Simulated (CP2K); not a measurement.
# GeSiH3ClO (SMILES [SiH3][O][Ge][Cl]): B3LYP/6-31G(d) (spherical functions)

Aim: the vertical singlet–triplet gap of GeSiH3ClO at B3LYP/6-31G* (spherical functions), from 2 runs. 

The results are computed with CP2K 2026.2.

5 further runs of the same task are left out: 3 that didn't finish, 2 set aside as unsound or not needed.

## (1) The structure to begin with

GeSiH3ClO has 7 atoms, charge 0, and is taken as a singlet. SMILES: `[SiH3][O][Ge][Cl]`. The coordinates come from a PBE0-D4/def2-TZVP relaxation. This is one conformer, not always the lowest.

Bond lengths: Si1–O2 1.655 Å, O2–Ge3 1.768 Å, Ge3–Cl4 2.210 Å, Si1–H5 1.484 Å, Si1–H6 1.484 Å, Si1–H7 1.484 Å. Angles: Si1–O2–Ge3 138.4°, O2–Ge3–Cl4 99.4°, O2–Si1–H5 107.2°, O2–Si1–H6 110.4°, O2–Si1–H7 110.5°, H5–Si1–H6 109.5°, H5–Si1–H7 109.5°, H6–Si1–H7 109.7°.

## (2) The energy at B3LYP/6-31G(d) (spherical functions)

File job.inp:

```
&GLOBAL
  PROJECT job
  RUN_TYPE ENERGY
  PRINT_LEVEL MEDIUM
&END GLOBAL
&FORCE_EVAL
  METHOD QS
  &DFT
    BASIS_SET_FILE_NAME ./6_31gs.basis
    POTENTIAL_FILE_NAME POTENTIAL
    CHARGE 0
    MULTIPLICITY 1
    &QS
      METHOD GAPW
      EPS_DEFAULT 1.0E-10
    &END QS
    &MGRID
      CUTOFF 280
      REL_CUTOFF 50
      NGRIDS 4
    &END MGRID
    &POISSON
      PERIODIC NONE
      POISSON_SOLVER MULTIPOLE
    &END POISSON
    &SCF
      SCF_GUESS ATOMIC
      EPS_SCF 1.0E-07
      MAX_SCF 100
      ADDED_MOS 3
      &DIAGONALIZATION
        ALGORITHM STANDARD
      &END DIAGONALIZATION
      &MIXING
        METHOD DIRECT_P_MIXING
        ALPHA 0.4
      &END MIXING
    &END SCF
    &XC
      &XC_FUNCTIONAL
        &HYB_GGA_XC_B3LYP
        &END HYB_GGA_XC_B3LYP
      &END XC_FUNCTIONAL
      &HF
        FRACTION 0.2
        &SCREENING
          EPS_SCHWARZ 1.0E-10
          SCREEN_ON_INITIAL_P F
        &END SCREENING
        &INTERACTION_POTENTIAL
          POTENTIAL_TYPE COULOMB
        &END INTERACTION_POTENTIAL
        &MEMORY
          MAX_MEMORY 1050
        &END MEMORY
      &END HF
    &END XC
    &PRINT
      &MOMENTS
        PERIODIC F
        REFERENCE COM
        MAX_MOMENT 1
      &END MOMENTS
      &MO ON
        ENERGIES T
        OCCUPATION_NUMBERS T
        NDIGITS 6
        &EACH
          QS_SCF 0
        &END EACH
        ADD_LAST NUMERIC
      &END MO
      &LOWDIN ON
      &END LOWDIN
      &HIRSHFELD OFF
      &END HIRSHFELD
    &END PRINT
  &END DFT
  &SUBSYS
    &CELL
      ABC [angstrom] 9.1 10.6 11.2
      PERIODIC NONE
    &END CELL
    &COORD
      Si     0.184400     0.664200    -0.614200
      O      0.434500    -0.959500    -0.413800
      Ge     0.076600    -2.215900     0.776900
      Cl    -0.991800    -0.995100     2.277600
      H      0.795900     1.045400    -1.911300
      H     -1.268900     0.965100    -0.643300
      H      0.830700     1.427800     0.482400
    &END COORD
    &TOPOLOGY
      &CENTER_COORDINATES
      &END CENTER_COORDINATES
    &END TOPOLOGY
    &KIND Si
      BASIS_SET 6-31Gs
      POTENTIAL ALL
      LEBEDEV_GRID 194
      RADIAL_GRID 100
    &END KIND
    &KIND O
      BASIS_SET 6-31Gs
      POTENTIAL ALL
      LEBEDEV_GRID 194
      RADIAL_GRID 100
    &END KIND
    &KIND Ge
      BASIS_SET 6-31Gs
      POTENTIAL ALL
      LEBEDEV_GRID 194
      RADIAL_GRID 100
    &END KIND
    &KIND Cl
      BASIS_SET 6-31Gs
      POTENTIAL ALL
      LEBEDEV_GRID 194
      RADIAL_GRID 100
    &END KIND
    &KIND H
      BASIS_SET 6-31Gs
      POTENTIAL ALL
      LEBEDEV_GRID 194
      RADIAL_GRID 100
    &END KIND
  &END SUBSYS
&END FORCE_EVAL
```

The run is started by

```bash
$ OMP_NUM_THREADS=1 cp2k.psmp job.inp > job.out
```

Standard output:

```text
CP2K| version string:                                       CP2K version 2026.2
[...]
 GLOBAL| Method name                                                        CP2K
[...]
 GLOBAL| Run type                                                         ENERGY
[...]
 DFT| Spin restricted Kohn-Sham (RKS) calculation                            RKS
 DFT| Multiplicity                                                             1
[...]
 DFT| Charge                                                                   0
[...]
 FUNCTIONAL| HYB_GGA_XC_B3LYP:
[...]
 QS| Method:                                                                GAPW
[...]
 QS| Density cutoff [a.u.]:                                                140.0
[...]
 QS| Relative density cutoff [a.u.]:                                        25.0
[...]
                             - Atoms:                                          7
[...]
                             - Spherical basis functions:                     88
[...]
 Number of electrons:                                                         74
[...]
     1 P_Mix/Diag. 0.40E+00   13.8     0.40856493     -2903.8295120499 -2.90E+03
[...]
    16 DIIS/Diag.  0.34E-07    1.9     0.00000001     -2903.5808237435  9.09E-13
  *** SCF run converged in    16 steps ***
[...]
  Overlap energy of the core charge distribution:               0.00000165417180
  Self energy of the core charge distribution:               -936.57968459119354
  Core Hamiltonian energy:                                  -2135.94513375382894
  Hartree energy:                                             225.42208735259953
  Exchange-correlation energy:                                -22.67509826496141
  Hartree-Fock Exchange energy:                               -26.92841279232845
[...]
                     Mulliken Population Analysis
 #  Atom  Element  Kind  Atomic population                           Net charge
       1     Si       1         13.416193                              0.583807
       2     O        2          8.609784                             -0.609784
       3     Ge       3         31.476121                              0.523879
       4     Cl       4         17.247501                             -0.247501
       5     H        5          1.083787                             -0.083787
       6     H        5          1.084151                             -0.084151
       7     H        5          1.082464                             -0.082464
 # Total charge                             74.000000                  0.000000
[...]
  Dipole moment [Debye]
    X=  0.6957833E+00 Y= -0.8036868E+00 Z= -0.9221300E+00  Total=      1.4072493
 ENERGY| Total FORCE_EVAL ( QS ) energy [hartree]          -2903.580823743545807
[...]
```

Run time: 44 s. Hardware: 1 thread of Arm Neoverse V1, shared host; peak memory 0.66 GiB.

## (3) The triplet

File molecule.inp:

```
&GLOBAL
    PROJECT_NAME molecule
    RUN_TYPE ENERGY
    PRINT_LEVEL MEDIUM
&END GLOBAL

&FORCE_EVAL
    METHOD QUICKSTEP
    &DFT
        BASIS_SET_FILE_NAME ./6_31gs.basis
        POTENTIAL_FILE_NAME POTENTIAL
        MULTIPLICITY 3
        LSD T
        ! Quickstep
        &QS
            METHOD GAPW
            EPS_DEFAULT 1.0E-10
        &END QS
        ! real-space grids
        &MGRID
            CUTOFF 280
            REL_CUTOFF 50
            NGRIDS 4
        &END MGRID
        &POISSON
            PERIODIC NONE
            POISSON_SOLVER MULTIPOLE
        &END POISSON
        ! SCF settings
        &SCF
            SCF_GUESS ATOMIC
            EPS_SCF 1.0E-07
            MAX_SCF 80
            ADDED_MOS 10
            &DIAGONALIZATION
                ALGORITHM STANDARD
            &END DIAGONALIZATION
            &MIXING
                METHOD DIRECT_P_MIXING
                ALPHA 0.4
            &END MIXING
        &END SCF
        ! functional
        &XC
            &XC_FUNCTIONAL
                &HYB_GGA_XC_B3LYP
                &END HYB_GGA_XC_B3LYP
            &END XC_FUNCTIONAL
            ! exact exchange
            &HF
                FRACTION 0.2
                &SCREENING
                    EPS_SCHWARZ 1.0E-10
                &END SCREENING
                &MEMORY
                    MAX_MEMORY 1050
                &END MEMORY
            &END HF
        &END XC
        ! extra output
        &PRINT
            &MOMENTS
                PERIODIC F
                REFERENCE COM
                MAX_MOMENT 1
            &END MOMENTS
            &MO ON
                ENERGIES T
                OCCUPATION_NUMBERS T
                NDIGITS 6
                &EACH
                    QS_SCF 0
                &END EACH
                ADD_LAST NUMERIC
            &END MO
            &LOWDIN ON
            &END LOWDIN
            &HIRSHFELD OFF
            &END HIRSHFELD
        &END PRINT
    &END DFT
    ! atoms, cell and kinds
    &SUBSYS
        &CELL
            ABC 9.1 10.6 11.2
            PERIODIC NONE
        &END CELL
        &COORD
            Si     0.184400     0.664200    -0.614200
            O      0.434500    -0.959500    -0.413800
            Ge     0.076600    -2.215900     0.776900
            Cl    -0.991800    -0.995100     2.277600
            H      0.795900     1.045400    -1.911300
            H     -1.268900     0.965100    -0.643300
            H      0.830700     1.427800     0.482400
        &END COORD
        &TOPOLOGY
            &CENTER_COORDINATES
            &END CENTER_COORDINATES
        &END TOPOLOGY
        &KIND Si
            BASIS_SET 6-31Gs
            POTENTIAL ALL
            LEBEDEV_GRID 194
            RADIAL_GRID 100
        &END KIND
        &KIND O
            BASIS_SET 6-31Gs
            POTENTIAL ALL
            LEBEDEV_GRID 194
            RADIAL_GRID 100
        &END KIND
        &KIND Ge
            BASIS_SET 6-31Gs
            POTENTIAL ALL
            LEBEDEV_GRID 194
            RADIAL_GRID 100
        &END KIND
        &KIND Cl
            BASIS_SET 6-31Gs
            POTENTIAL ALL
            LEBEDEV_GRID 194
            RADIAL_GRID 100
        &END KIND
        &KIND H
            BASIS_SET 6-31Gs
            POTENTIAL ALL
            LEBEDEV_GRID 194
            RADIAL_GRID 100
        &END KIND
    &END SUBSYS
&END FORCE_EVAL
```

The run is started by

```bash
$ OMP_NUM_THREADS=1 cp2k.psmp -i molecule.inp > molecule.out 2>&1
```

Standard output:

```text
CP2K| version string:                                       CP2K version 2026.2
[...]
 GLOBAL| Method name                                                        CP2K
[...]
 GLOBAL| Run type                                                         ENERGY
[...]
 DFT| Spin unrestricted (spin-polarized) Kohn-Sham calculation               UKS
 DFT| Multiplicity                                                             3
[...]
 DFT| Charge                                                                   0
[...]
 FUNCTIONAL| HYB_GGA_XC_B3LYP:
[...]
 QS| Method:                                                                GAPW
[...]
 QS| Density cutoff [a.u.]:                                                140.0
[...]
 QS| Relative density cutoff [a.u.]:                                        25.0
[...]
                             - Atoms:                                          7
[...]
                             - Spherical basis functions:                     88
[...]
 Number of electrons:                                                         38
[...]
     1 P_Mix/Diag. 0.40E+00   16.5     0.41041422     -2903.8638365759 -2.90E+03
[...]
    19 DIIS/Diag.  0.18E-06    3.5     0.00000007     -2903.4564433693  0.00E+00
  *** SCF run converged in    19 steps ***
[...]
  Overlap energy of the core charge distribution:               0.00000165417180
  Self energy of the core charge distribution:               -936.57968459119354
  Core Hamiltonian energy:                                  -2135.92780944831702
  Hartree energy:                                             225.48847220555695
  Exchange-correlation energy:                                -22.63489635258600
  Hartree-Fock Exchange energy:                               -26.93009643239301
[...]
  Ideal and single determinant S**2 :                    2.000000       2.003332
[...]
                     Mulliken Population Analysis
 #  Atom  Element  Kind  Atomic population (alpha,beta) Net charge  Spin moment
       1     Si       1         6.705647     6.689615     0.604737     0.016032
       2     O        2         4.370643     4.232022    -0.602665     0.138622
       3     Ge       3        16.579400    15.048693     0.371907     1.530707
       4     Cl       4         8.710666     8.406760    -0.117426     0.303906
       5     H        5         0.542334     0.539917    -0.082250     0.002417
       6     H        5         0.545623     0.541452    -0.087074     0.004171
       7     H        5         0.545687     0.541541    -0.087228     0.004146
 # Total charge and spin       38.000000    36.000000    -0.000000     2.000000
[...]
  Dipole moment [Debye]
    X=  0.3504712E+00 Y= -0.7817599E+00 Z= -0.3037578E+00  Total=      0.9089815
 ENERGY| Total FORCE_EVAL ( QS ) energy [hartree]          -2903.456443369257613
[...]
```

Wall time 82 s (1 thread of Arm Neoverse V1, shared host); peak memory 0.8 GiB.

## (4) What came out

At B3LYP/6-31G* (spherical functions):

```
                                        quantity           value
                           singlet: total energy  -2903.58082 Eh
                          singlet: dipole moment          1.41 D
                            singlet: HOMO energy        -7.87 eV
                            singlet: LUMO energy        -2.69 eV
                          singlet: HOMO–LUMO gap         5.18 eV
                           triplet: total energy  -2903.45644 Eh
                          triplet: dipole moment          0.91 D
     triplet: HOMO energy (highest over α and β)        -4.61 eV
                                   triplet: ⟨S²⟩           2.003
vertical energy of the triplet above the singlet        3.385 eV
```

At this shape the triplet lies 3.38 eV (327 kJ/mol) above the singlet.
